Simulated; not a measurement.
Consider vertical energies of changing the electron count of CH₇BO₂Si, SMILES CB(O)[SiH2]O (unnamed code's Python interface).

`ch7bo2si.xyz`
```text
12

C    -1.44450    0.83840   -0.07470
B    -0.35800   -0.12590   -0.54660
O    -0.19610   -0.41780   -1.97700
Si    0.86040   -0.95760    0.77570
O     2.42460   -0.55000    0.46620
H    -1.03640    1.75280    0.45420
H    -2.01320    1.26600   -0.96990
H    -2.16520    0.37530    0.57770
H     0.49280    0.27470   -2.23320
H     0.63840   -2.42670    0.71250
H     0.38430   -0.51750    2.14450
H     2.48990    0.43320    0.70460
```

Script `ch7bo2si.py`:
```python
"""Removing and adding an electron on CH7BO2Si at fixed geometry."""

import dft as az

BASIS_SET = "def2-SVPD"
FUNCTIONAL = "PBE"


def single_point(molecule, charge=0, unpaired=0):
    calc = molecule.calculation().basis(gaussian=BASIS_SET).functional(FUNCTIONAL)
    if charge:
        calc = calc.charge(charge)
    if unpaired:
        calc = calc.spin("collinear", total=unpaired)
    return calc.run().report["free_energy_ev"]


def main() -> None:
    mol = az.Crystal.molecule_from_extxyz("ch7bo2si.xyz")

    # delta-SCF style differences, no relaxation
    parent = single_point(mol, 0, 0)
    cation = single_point(mol, 1, 1)
    print(f"E(N)   = {parent:.5f} eV")
    print(f"E(N-1) = {cation:.5f} eV  (1 unpaired)")
    print(f"vertical ionisation energy {cation - parent:.3f} eV")
    anion = single_point(mol, -1, 1)
    print(f"E(N+1) = {anion:.5f} eV  (1 unpaired)")
    print(f"vertical electron affinity {parent - anion:.3f} eV" + ("" if anion < parent else " (unbound in this basis)"))
    print(f"fundamental gap IP - EA = {cation + anion - 2 * parent:.3f} eV")


if __name__ == "__main__":
    main()
```

What does it cost to change the electron count at this fixed geometry?

At this unrelaxed geometry removing an electron costs 8.64 eV and adding one releases 0.16 eV.

The output:

```console
$ python ch7bo2si.py
E(N)   = -13782.56410 eV
E(N-1) = -13773.92235 eV  (1 unpaired)
vertical ionisation energy 8.642 eV
E(N+1) = -13782.72241 eV  (1 unpaired)
vertical electron affinity 0.158 eV
fundamental gap IP - EA = 8.483 eV
```

Reading the output:
- Total energies depend on the basis set; only differences at equal settings carry meaning.
- The geometry is a force-field or estimated start, not a minimum of this method, and the basis set is short of its limit. All parts are taken at fixed geometry, without zero-point energy. At an unrelaxed start these energies can be a whole eV from those at the minimum, and a small affinity can change sign.
- Hardware and time: 38 s on 1 thread of Arm Neoverse V1 (shared host), peak memory 0.36 GiB.
